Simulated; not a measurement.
**VGaS3: a trial structure relaxed**

Aim: relax VGaS3 from this start, cubic perovskite type (Pm-3m, No. 221), and see where it ends.

Method: DFT PBE, scalar-relativistic, plane waves, PAW.

## 1. The structure to begin with

The structure is cubic, space group Pm-3m (No. 221). Conventional cell: a = 4.460 Å, b = 4.460 Å, c = 4.460 Å, α = 90.00°, β = 90.00°, γ = 90.00°. V (site symmetry m-3m) is surrounded by 6 S at 2.23 Å. Ga (site symmetry m-3m) has 12 S at 3.15 Å in its first shell of neighbours. Around S (site symmetry 4/mmm) lie 2 V at 2.23 Å and 4 Ga at 3.15 Å.

Coordinates:

```xyz
5
Lattice="4.4603 0.0000 0.0000 0.0000 4.4603 0.0000 0.0000 0.0000 4.4603" Properties=species:S:1:pos:R:3 pbc="T T T"
V     2.2301    2.2301    2.2301
Ga    0.0000    0.0000    0.0000
S     0.0000    2.2301    2.2301
S     2.2301    0.0000    2.2301
S     2.2301    2.2301    0.0000
```

## 2. A first look at the start

input.yaml

```yaml
crystal:
  lattice:
    - [4.4602586008, 0.0, 0.0]
    - [0.0, 4.4602586008, 0.0]
    - [0.0, 0.0, 4.4602586008]
  atoms:
    - { symbol: V, position: [0.5, 0.5, 0.5], spin: 2.0 }
    - { symbol: Ga, position: [0.0, 0.0, 0.0] }
    - { symbol: S, position: [0.0, 0.5, 0.5] }
    - { symbol: S, position: [0.5, 0.0, 0.5] }
    - { symbol: S, position: [0.5, 0.5, 0.0] }
basis:
  ecutwfc: 420
kpoints:
  mp_grid: { grid: [4, 4, 4] }
hamiltonian:
  xc: pbe
scf:
  occupations: { method: gaussian, width: 0.1 }
  lower_state_search: "off"
output:
  forces: true
  stress: true
  eigenvalues: true
  populations: true
magnetization:
  spin_polarized: true
```

On the command line:

```bash
$ dft run input.yaml --threads 1 --pin off --max-ram 2560MiB --backend cpu --events-out ev --progress --plain --runs-dir out
```

Log (excerpt; [...] marks lines left out):

```text
Warning: RAYON_NUM_THREADS=1 ignored (pool sized by the plan → 1); use --threads N
[...]
Pseudopotentials: kind: paw
Pseudopotential: V, paw, valence charge 13, recommended cutoff 420 eV (normal), V.paw
Pseudopotential: Ga, paw, valence charge 13, recommended cutoff 420 eV (normal), Ga.paw
Pseudopotential: S, paw, valence charge 6, recommended cutoff 420 eV (normal), S.paw
Functional definition: PBE
[...]
Crystal: 5 atoms, lattice volume = 88.732 Å³
Basis set: ecut = 420 eV, 1743 PW (Γ), exchange–correlation on 60×60×60 points (8 copies of the dense FFT grid, shifted against one another)
Bands: 28, of which v1, the nominal top of the filled ones, is band 22 counted from 1 (21 counted from 0)
Symmetry: 48 space group operations
Space group: Pm-3m (ITA 221), of the structure as read, at distance tolerance 4.5e-5 Å
Magnetic group: BNS 221.92 (UNI 1594), of the structure as read, at distance tolerance 4.5e-5 Å
k-points: 10 of 64
[...]
Starting moments: Σ|m| = 2 μB on 1 of 5 sites
[...]
SCF iter   1: F=—  HF=-9403.146534 eV  |F-HF|=—  |Δ(HF+E_count)|=         —  Δρ=4.91e-2 (↑3.30e-2 ↓4.91e-2)  dr2=3.84e0  dr2_m=1.12e0  M=0.453 μB ∫|m|=1.312 μB  β_m=0.30  ethr=3.10e-3  ⟨swp⟩=6.0  Hψ=2317  notcnv=0
[...]
spin=Collinear: Kerker preconditioning applied to the charge; magnetization (m = ρ↑ − ρ↓) channel mixes plain (no charge-response kernel on spin).
[...]
spin=Collinear: Resta preconditioning applied to the charge; magnetization (m = ρ↑ − ρ↓) channel mixes plain (no charge-response kernel on spin).
[...]
WARN: the starting moments were not kept: the SCF closed with an absolute magnetisation of 6.5e-6 μB, where they sum to 2 μB in size (1 site). That is at most 0.1 of that sum. Measured as dr2_m measures the in/out step, that magnetisation stands 8.8e-12 eV from none, at or under the [...]
SCF converged after 18 iterations
Magnetization: 0.0000 μB (22.0000 up, 22.0000 down)
Absolute magnetization: 0.0000 μB (∫|ρ↑−ρ↓|, with the PAW one-centre terms)
Spin contamination: 0.0000 ħ² per cell (⟨S²⟩ above its minimum at these occupations)
Per-site moments (μB) at R_I (Å): [(2.384830887476285e-6, 0.919928336415), (-1.5991884576356077e-7, 1.300975129769412), (-3.385235222280855e-7, 0.919928336415), (-3.385235222171194e-7, 0.919928336415), (-3.3852352211717775e-7, 0.919928336415)]
Free energy (F): -9402.814533 eV
[...]
E sigma→0 (E₀):  -9402.813428 eV
Entropy (-TS):   -0.002211 eV (-0.442 meV/atom)
Fermi energy:    8.926165 eV
[...]
--- Forces (eV/Å), atoms counted from 1 ---
  atom   1  V      0.00000000     0.00000000    -0.00000000
  atom   2  Ga    -0.00000000     0.00000000    -0.00000000
  atom   3  S      0.00000000    -0.00000000     0.00000000
  atom   4  S     -0.00000000    -0.00000000     0.00000000
  atom   5  S     -0.00000000     0.00000000    -0.00000000
[...]
--- Stress (GPa, compression-positive) ---
       10.093395       0.000000       0.000000
        0.000000      10.093395       0.000000
        0.000000       0.000000      10.093395
  P = ⅓ Tr σ = 10.0934 GPa (100.934 kbar)
--- Band table (eV; the first three rows and the last of 20) ---
[... band rows left out ...]
[...]
--- Löwdin populations: 5 sites ---
  site symbol       q [e]    m [muB]
     0      V     12.3923     0.0000
     1     Ga     12.8889    -0.0000
     2      S      6.1644    -0.0000
     3      S      6.1644    -0.0000
     4      S      6.1644    -0.0000
  spilling = 0.005130 (of n_electrons = 44.000000)
```

It took 6.5 s on 1 thread of Arm Neoverse V1, shared host; peak memory 0.36 GiB.

Per atom:

| atom | Löwdin electrons |
| --- | --- |
| V1 | 12.39 |
| Ga2 | 12.89 |
| S3 | 6.16 |
| S4 | 6.16 |
| S5 | 6.16 |

The Löwdin counts miss 0.23 of the 44 electrons, which the atomic orbitals do not span, so they are no charges.

Read-out: pressure 10.1 GPa, largest force 0.00 eV/Å, gap on this mesh none (metal). With stress or forces this large, a rough relaxation on a coarse mesh goes ahead of the careful one.

## 3. A loose first relaxation

input.yaml, as its differences from that of step 2:

```diff
@@ -6,3 +6,3 @@
   atoms:
-    - { symbol: V, position: [0.5, 0.5, 0.5], spin: 2.0 }
+    - { symbol: V, position: [0.5, 0.5, 0.5] }
     - { symbol: Ga, position: [0.0, 0.0, 0.0] }
@@ -24,4 +24,6 @@
   eigenvalues: true
-  populations: true
-magnetization:
-  spin_polarized: true
+relax:
+  adjacent_minimum: "off"
+  f_tol: 0.04
+  max_steps: 70
+  cell: { stress_tol: 0.4 }
```

On the command line:

```bash
$ dft run input.yaml --threads 1 --pin off --max-ram 2560MiB --backend cpu --events-out ev --progress --plain --runs-dir out
```

Log:

```text
Warning: RAYON_NUM_THREADS=1 ignored (pool sized by the plan → 1); use --threads N
Engine: dft, aarch64-unknown-linux-gnu
[... 5 set-up lines as earlier in the session ...]
  parameter kappa = 0.804
  parameter beta = 0.06672455060314922
  exchange = pbe_x(kappa = kappa, mu = beta*pi^2/3)
  correlation = pbe_c(beta = beta)
Crystal: 5 atoms, lattice volume = 88.732 Å³
Basis set: ecut = 420 eV, 1743 PW (Γ), exchange–correlation on 60×60×60 points (8 copies of the dense FFT grid, shifted against one another)
Bands: 27, of which v1, the nominal top of the filled ones, is band 22 counted from 1 (21 counted from 0)
[... 2 set-up lines as earlier in the session ...]
k-points: 10 of 64
Non-local potential: V, projectors of the file, l = 0: 3, l = 1: 2, l = 2: 3, l = 3: 1
Non-local potential: Ga, projectors of the file, l = 0: 2, l = 1: 2, l = 2: 3, l = 3: 1
Non-local potential: S, projectors of the file, l = 0: 2, l = 1: 2, l = 2: 2
PAW form: soft (Blöchl's): semilocal exchange-correlation on the pseudo side does not see the compensation charge
PAW one-centre angular grid: V, 590 points (default); XC on 64 Gauss nodes
PAW one-centre angular grid: Ga, 590 points (default); XC on 64 Gauss nodes
PAW one-centre angular grid: S, 110 points (default); XC on 64 Gauss nodes
Initial density: superposition of atomic densities (neutral atoms: chi_scale 0, normalization atom), corrected by the library's trained network
Initial wavefunctions: pseudopotential atomic-orbital guess
Functional: x = pbe(κ = 0.804, μ = 0.2195149727645171), c = pbe(β = 0.06672455060314922)
SCF iter   1: F=—  HF=-9402.827892 eV  |F-HF|=—  |Δ(HF+E_count)|=         —  Δρ=1.19e-2  dr2=1.73e-1  ethr=1.77e-3  ⟨swp⟩=6.0  Hψ=1112  notcnv=0
preconditioner: auto → Resta (q_TF=auto, 2.427 Å⁻¹)  ε∞=7.2  [insulator: Δε(μ)=0.376 eV  Ē_g=9.525 eV  σ=0.100 eV  W_gap=0.99  n_scr=18 (ndim 8)  ℏωp=23.7 eV  f_vac=0.000  D(μ)=0.06/eV (n_scr^D=0)  ε∞_Penn≈7.2]
SCF iter   2: F=—  HF=-9402.816648 eV  |F-HF|=—  |Δ(HF+E_count)|=   1.12e-2  Δρ=5.34e-3  dr2=3.60e-2  ethr=3.93e-4  ⟨swp⟩=2.0  Hψ=385  notcnv=0  defer=1
SCF iter   3: F=—  HF=-9402.814030 eV  |F-HF|=—  |Δ(HF+E_count)|=   2.62e-3  Δρ=4.15e-4  dr2=1.60e-4  ethr=8.19e-5  ⟨swp⟩=1.9  Hψ=286  notcnv=0  defer=1
SCF iter   4: F=—  HF=-9402.814097 eV  |F-HF|=—  |Δ(HF+E_count)|=   6.72e-5  Δρ=2.19e-4  dr2=3.13e-5  ethr=3.63e-7  ⟨swp⟩=2.0  Hψ=433  notcnv=0  defer=1
SCF iter   5: F=—  HF=-9402.814530 eV  |F-HF|=—  |Δ(HF+E_count)|=   4.33e-4  Δρ=6.71e-5  dr2=6.56e-6  ethr=7.11e-8  ⟨swp⟩=2.0  Hψ=426  notcnv=0  defer=1
SCF iter   6: F=—  HF=-9402.814533 eV  |F-HF|=—  |Δ(HF+E_count)|=   2.34e-6  Δρ=2.10e-5  dr2=3.76e-7  ethr=1.49e-8  ⟨swp⟩=2.0  Hψ=437  notcnv=0  defer=1
SCF iter   7: F=-9402.814533 eV  HF=-9402.814533 eV  |F-HF|=5.27e-8  |Δ(HF+E_count)|=   4.91e-7  Δρ=7.01e-6  dr2=3.45e-8  ethr=2.27e-10  ⟨swp⟩=6.4  Hψ=1053  notcnv=0
SCF 1 converged in 7 iterations: F = -9402.814533 eV  dr2 = 3.45e-8
relax step   1: F+E_penalty+E_count = -9402.81453333 eV  Δ(F+E_penalty+E_count) = +0.000e0 eV  max|allowed force component| = 9.277e-29 eV/Å  Δτ_max = 0.0000 Å  P = +10.093 GPa  Ω = 88.732 Å³  (7 SCF iters, dr2 threshold 1.00e-7 eV, accepted)
Crystal: 5 atoms, lattice volume = 95.882 Å³
Basis set: ecut = 420 eV, 1863 PW (Γ), exchange–correlation on 60×60×60 points (8 copies of the dense FFT grid, shifted against one another)
Initial density: handed on by an earlier stage of this run
Initial wavefunctions: those handed on with the density
iter 1 solved again at ethr=7.20e-4 eV; its pass at ethr=3.10e-3 eV (dr2=3.17e-1 eV) is discarded
SCF iter   1: F=—  HF=-9403.111034 eV  |F-HF|=—  |Δ(HF+E_count)|=         —  Δρ=1.30e-2  dr2=3.18e-1  ethr=7.20e-4  ⟨swp⟩=1.1  Hψ=1416  notcnv=0
preconditioner: auto → Resta (q_TF=auto, 2.396 Å⁻¹)  ε∞=7.1  [insulator: Δε(μ)=0.566 eV  Ē_g=9.234 eV  σ=0.100 eV  W_gap=1.00  n_scr=26 (ndim 8)  ℏωp=22.8 eV  f_vac=0.000  D(μ)=0.00/eV (n_scr^D=0)  ε∞_Penn≈7.1]
SCF iter   2: F=—  HF=-9403.085139 eV  |F-HF|=—  |Δ(HF+E_count)|=   2.59e-2  Δρ=6.26e-3  dr2=8.33e-2  ethr=7.20e-4  ⟨swp⟩=2.0  Hψ=312  notcnv=0
SCF iter   3: F=—  HF=-9403.075311 eV  |F-HF|=—  |Δ(HF+E_count)|=   9.83e-3  Δρ=8.64e-4  dr2=4.86e-4  ethr=1.89e-4  ⟨swp⟩=1.1  Hψ=273  notcnv=0
SCF iter   4: F=—  HF=-9403.075477 eV  |F-HF|=—  |Δ(HF+E_count)|=   1.66e-4  Δρ=5.44e-4  dr2=1.99e-4  ethr=1.10e-6  ⟨swp⟩=2.0  Hψ=474  notcnv=0
SCF iter   5: F=—  HF=-9403.075584 eV  |F-HF|=—  |Δ(HF+E_count)|=   1.07e-4  Δρ=1.47e-4  dr2=2.54e-5  ethr=4.52e-7  ⟨swp⟩=2.0  Hψ=428  notcnv=0
SCF iter   6: F=—  HF=-9403.075600 eV  |F-HF|=—  |Δ(HF+E_count)|=   1.63e-5  Δρ=4.95e-5  dr2=2.18e-6  ethr=5.77e-8  ⟨swp⟩=2.0  Hψ=450  notcnv=0
SCF iter   7: F=-9403.075601 eV  HF=-9403.075601 eV  |F-HF|=6.49e-8  |Δ(HF+E_count)|=   1.47e-6  Δρ=1.25e-5  dr2=1.50e-7  ethr=1.14e-9  ⟨swp⟩=6.2  Hψ=1214  notcnv=0
SCF 2 converged in 7 iterations: F = -9403.075601 eV  dr2 = 1.50e-7
relax step   2: F+E_penalty+E_count = -9403.07560134 eV  Δ(F+E_penalty+E_count) = -2.611e-1 eV  max|allowed force component| = 4.176e-29 eV/Å  Δτ_max = 0.0000 Å  P = +2.162 GPa  Ω = 95.882 Å³  energy of the carried Pulay correction = -1.207e-3 eV  (7 SCF iters, dr2 threshold 5.00e-7 eV, accepted)
Crystal: 5 atoms, lattice volume = 98.034 Å³
Basis set: ecut = 420 eV, 1935 PW (Γ), exchange–correlation on 60×60×60 points (8 copies of the dense FFT grid, shifted against one another)
iter 1 solved again at ethr=5.35e-5 eV; its pass at ethr=3.10e-3 eV (dr2=2.35e-2 eV) is discarded
SCF iter   1: F=—  HF=-9403.093694 eV  |F-HF|=—  |Δ(HF+E_count)|=         —  Δρ=3.29e-3  dr2=2.10e-2  ethr=5.35e-5  ⟨swp⟩=1.1  Hψ=1294  notcnv=0
preconditioner: auto → Resta (q_TF=auto, 2.387 Å⁻¹)  ε∞=7.2  [insulator: Δε(μ)=0.505 eV  Ē_g=9.058 eV  σ=0.100 eV  W_gap=1.00  n_scr=26 (ndim 8)  ℏωp=22.5 eV  f_vac=0.000  D(μ)=0.00/eV (n_scr^D=0)  ε∞_Penn≈7.2]
SCF iter   2: F=—  HF=-9403.092047 eV  |F-HF|=—  |Δ(HF+E_count)|=   1.65e-3  Δρ=1.63e-3  dr2=5.84e-3  ethr=4.78e-5  ⟨swp⟩=1.0  Hψ=270  notcnv=0
SCF iter   3: F=—  HF=-9403.091370 eV  |F-HF|=—  |Δ(HF+E_count)|=   6.77e-4  Δρ=1.69e-4  dr2=2.68e-5  ethr=1.33e-5  ⟨swp⟩=1.0  Hψ=270  notcnv=0
SCF iter   4: F=—  HF=-9403.091616 eV  |F-HF|=—  |Δ(HF+E_count)|=   2.46e-4  Δρ=1.01e-4  dr2=7.39e-6  ethr=6.09e-8  ⟨swp⟩=2.0  Hψ=450  notcnv=0
SCF iter   5: F=—  HF=-9403.091612 eV  |F-HF|=—  |Δ(HF+E_count)|=   3.86e-6  Δρ=4.29e-5  dr2=1.48e-6  ethr=1.68e-8  ⟨swp⟩=2.0  Hψ=428  notcnv=0
SCF iter   6: F=-9403.091613 eV  HF=-9403.091612 eV  |F-HF|=1.70e-7  |Δ(HF+E_count)|=   6.37e-7  Δρ=1.26e-5  dr2=1.98e-7  ethr=1.14e-9  ⟨swp⟩=5.5  Hψ=1149  notcnv=0
SCF 3 converged in 6 iterations: F = -9403.091613 eV  dr2 = 1.98e-7
relax step   3: F+E_penalty+E_count = -9403.09161264 eV  Δ(F+E_penalty+E_count) = -1.601e-2 eV  max|allowed force component| = 1.062e-29 eV/Å  Δτ_max = 0.0000 Å  P = +0.309 GPa  Ω = 98.034 Å³  energy of the carried Pulay correction = -1.552e-3 eV  (6 SCF iters, dr2 threshold 5.00e-7 eV, accepted)
Basis set: ecut = 420 eV, 1935 PW (Γ), exchange–correlation on 64×64×64 points (8 copies of the dense FFT grid, shifted against one another)
Initial wavefunctions: pseudopotential atomic-orbital guess (no wavefunctions were taken with the density)
iter 1 solved again at ethr=3.69e-7 eV; its pass at ethr=3.10e-3 eV (dr2=1.62e-4 eV) is discarded
SCF iter   1: F=—  HF=-9403.089359 eV  |F-HF|=—  |Δ(HF+E_count)|=         —  Δρ=5.85e-4  dr2=8.13e-6  ethr=3.69e-7  ⟨swp⟩=3.0  Hψ=1749  notcnv=0
preconditioner: auto → Resta (q_TF=auto, 2.387 Å⁻¹)  ε∞=7.2  [insulator: Δε(μ)=0.457 eV  Ē_g=9.030 eV  σ=0.100 eV  W_gap=1.00  n_scr=26 (ndim 8)  ℏωp=22.5 eV  f_vac=0.000  D(μ)=0.01/eV (n_scr^D=0)  ε∞_Penn≈7.2]
SCF iter   2: F=—  HF=-9403.092431 eV  |F-HF|=—  |Δ(HF+E_count)|=   3.07e-3  Δρ=2.97e-4  dr2=2.59e-6  ethr=1.85e-8  ⟨swp⟩=2.0  Hψ=449  notcnv=0
SCF iter   3: F=—  HF=-9403.093358 eV  |F-HF|=—  |Δ(HF+E_count)|=   9.26e-4  Δρ=3.95e-5  dr2=9.81e-8  ethr=5.88e-9  ⟨swp⟩=2.0  Hψ=450  notcnv=0
SCF iter   4: F=—  HF=-9403.093374 eV  |F-HF|=—  |Δ(HF+E_count)|=   1.60e-5  Δρ=5.32e-6  dr2=2.53e-8  ethr=2.23e-10  ⟨swp⟩=2.0  Hψ=450  notcnv=0
SCF iter   5: F=—  HF=-9403.093374 eV  |F-HF|=—  |Δ(HF+E_count)|=   7.74e-8  Δρ=2.17e-6  dr2=6.83e-9  ethr=5.75e-11  ⟨swp⟩=2.1  Hψ=426  notcnv=0
SCF iter   6: F=-9403.093374 eV  HF=-9403.093374 eV  |F-HF|=1.36e-9  |Δ(HF+E_count)|=   1.02e-8  Δρ=5.59e-7  dr2=3.09e-10  ethr=7.27e-12  ⟨swp⟩=4.1  Hψ=870  notcnv=0
SCF 4 converged in 6 iterations: F = -9403.093374 eV  dr2 = 3.09e-10
relax step   4: F+E_penalty+E_count = -9403.09337368 eV  Δ(F+E_penalty+E_count) = -1.761e-3 eV  max|allowed force component| = 1.110e-29 eV/Å  Δτ_max = 0.0000 Å  P = +0.328 GPa  Ω = 98.034 Å³  stress off target by 3.28e-1 GPa  SCF on the basis re-selected at this cell (its energy is not comparable with the rows above)  (6 SCF iters)
basis re-selected at this cell: Δ(F+E_penalty+E_count) = -1.761e-3 eV, ΔP = +0.018 GPa vs the last step (what re-selecting the basis moved, of the pressure what is left beyond the Pulay correction that the steps carried, after the strain that the cell walked since its last selection, with what the two solves' SCF thresholds leave and, on support functions, any second-order correction that the steps lacked; it is no measure of the basis error at this ecutwfc). The dense FFT grid was sized anew with the basis: this SCF ran on 32×32×32 points, the steps before it on 30×30×30, so part of this shift can come from that change (see relax.cell in the input reference). This SCF's stress stands 3.28e-1 GPa from its target on what of the cell is left free (relax.cell.stress_tol is 4.00e-1 GPa) and its largest allowed force component is 1.11e-29 eV/Å (relax.f_tol is 4.00e-2 eV/Å): within both
SCF converged after 6 iterations
Free energy (F): -9403.093374 eV
Harris-Foulkes:  -9403.093374 eV  (|F-HF|=1.36e-9)
Internal energy: -9403.093318 eV  (E = F + TS)
E sigma→0 (E₀):  -9403.093346 eV
Entropy (-TS):   -0.000056 eV (-0.011 meV/atom)
Fermi energy:    7.431174 eV
--- Per-component energies (eV) ---
  E_band       = -316.646294
  E_kinetic    = 767.663777
  E_local      = -3857.475445  (includes V_loc(G=0)·N_el)
  E_nonlocal   = 457.510225
  E_hartree    = 1704.563358
  E_xc         = -489.987940
  E_vxc        = -483.824302  (∫ρ·V_xc dr)
  E_paw        = -4893.954299  (= ΣΔE_a)
  E_vpaw       = -609.647692  (= ΣTr[D̂ρ^β])
  E_aug_tail   = 0.000148  (compensation charges beyond the density's cutoff)
  E_ewald      = -3091.413143
  E_smearing   = -0.000056  (= −TS)
  E_closure    = 0.000000  (closes the sum)
  Σ components = -9403.093374   (vs F -9403.093374, Δ=0.00e0)
--- Forces (eV/Å), atoms counted from 1 ---
  atom   1  V     -0.00000000    -0.00000000     0.00000000
  atom   2  Ga    -0.00000000    -0.00000000     0.00000000
  atom   3  S     -0.00000000    -0.00000000    -0.00000000
  atom   4  S     -0.00000000    -0.00000000    -0.00000000
  atom   5  S     -0.00000000    -0.00000000     0.00000000
  max |Σ_I F_I| component: 1.91e-29 eV/Å
--- Stress (GPa, compression-positive) ---
        0.327568      -0.000000       0.000000
       -0.000000       0.327568      -0.000000
        0.000000      -0.000000       0.327568
  P = ⅓ Tr σ = 0.3276 GPa (3.276 kbar)
--- Band table (eV; the first three rows and the last of 10) ---
  k-point 0: bands = ["-57.8557", "-31.6872", "-31.6872", "-31.6872", "-6.9303", "-6.9303", "-6.9194", "-6.9194", "-6.9194", "-6.4985", "-4.4440", "-4.4440", "2.9089", "2.9089", "2.9089", "3.6195", "6.2561", "6.2561", "6.2561", "6.4629", "6.4629", "6.4629", "6.8582", "6.8582", "6.8582", "7.7998", "7.7998"]
  k-point 1: bands = ["-57.8557", "-31.6890", "-31.6871", "-31.6871", "-6.9272", "-6.9270", "-6.9209", "-6.9209", "-6.9193", "-6.2437", "-4.6205", "-4.4288", "2.2357", "3.1435", "3.1435", "3.7547", "5.0436", "5.0436", "5.9242", "6.3546", "6.4804", "6.7161", "6.7161", "7.8156", "7.8156", "7.8182", "8.9454"]
  k-point 2: bands = ["-57.8556", "-31.6908", "-31.6871", "-31.6871", "-6.9242", "-6.9239", "-6.9224", "-6.9224", "-6.9192", "-5.8659", "-4.9333", "-4.4133", "2.4366", "2.6210", "3.6433", "3.6433", "4.1393", "4.1393", "5.6389", "6.4981", "6.8151", "6.8151", "7.2165", "7.8299", "8.3387", "8.3387", "9.1026"]
  k-point 9: bands = ["-57.8554", "-31.6906", "-31.6906", "-31.6906", "-6.9380", "-6.9380", "-6.9380", "-6.9158", "-6.9158", "-4.6798", "-4.6798", "-4.6798", "1.0559", "2.3586", "2.3586", "2.3586", "3.1899", "3.1899", "3.2758", "7.8259", "7.8259", "7.8259", "8.1398", "8.1398", "8.1398", "12.5587", "12.5587"]
--- Relaxed structure (3 steps of the walk, 3 accepted, 1 SCFs on fresh bases) ---
  F+E_penalty+E_count = -9403.09337368 eV   max|allowed force component| = 1.110e-29 eV/Å   (the final SCF, on the basis selected at the relaxed cell)
  cell:  # Å, volume = 98.0343 Å³
    - [4.610974002055933, 8.666684749742561e-34, 1.2839532962581571e-33]
    - [3.177784408238939e-33, 4.610974002055933, 0.0]
    - [2.0543252740130515e-33, 0.0, 4.610974002055933]
  atoms:
    - { symbol: V, position: [0.5, 0.5, 0.5] }
    - { symbol: Ga, position: [1.5890159808390994e-33, -3.2240903959040847e-34, 3.454382567039751e-35] }
    - { symbol: S, position: [-1.3472092011459786e-33, 0.5, 0.5] }
    - { symbol: S, position: [0.5, 8.060225989761864e-35, 0.5] }
    - { symbol: S, position: [0.5, 0.5, -2.3029217113585246e-35] }
```

Run time: 7.6 s. Hardware: 1 thread of Arm Neoverse V1, shared host; peak memory 0.37 GiB.

Step by step:

| step | E - E(step 1) (eV/cell) | largest force component (eV/Å) | pressure (GPa) | volume (Å³) |
| --- | --- | --- | --- | --- |
| 1 | 0.0000 | 0.0000 | 10.09 | 88.73 |
| 2 | -0.2611 | 0.0000 | 2.16 | 95.88 |
| 3 | -0.2771 | 0.0000 | 0.31 | 98.03 |
| 4 | -0.2788 | 0.0000 | 0.33 | 98.03 |

Step 1 is the start. Step 4 repeats the geometry before it on a plane-wave basis chosen anew for that cell, so its energy need not be comparable with the rows above.

|  | before | after | change |
| --- | --- | --- | --- |
| a (Å) | 4.460 | 4.611 | +3.4 % |
| b (Å) | 4.460 | 4.611 | +3.4 % |
| c (Å) | 4.460 | 4.611 | +3.4 % |
| volume (Å³/atom) | 17.75 | 19.61 | +10.5 % |
| shortest distance (Å) | 2.230 | 2.305 | +3.4 % |
| space group (0.01 Å) | Pm-3m | Pm-3m | same |

Forces and stress were held to the start's 48 operations: a distortion of lower symmetry was not tested.

(Part 1 of 2 ends here.)
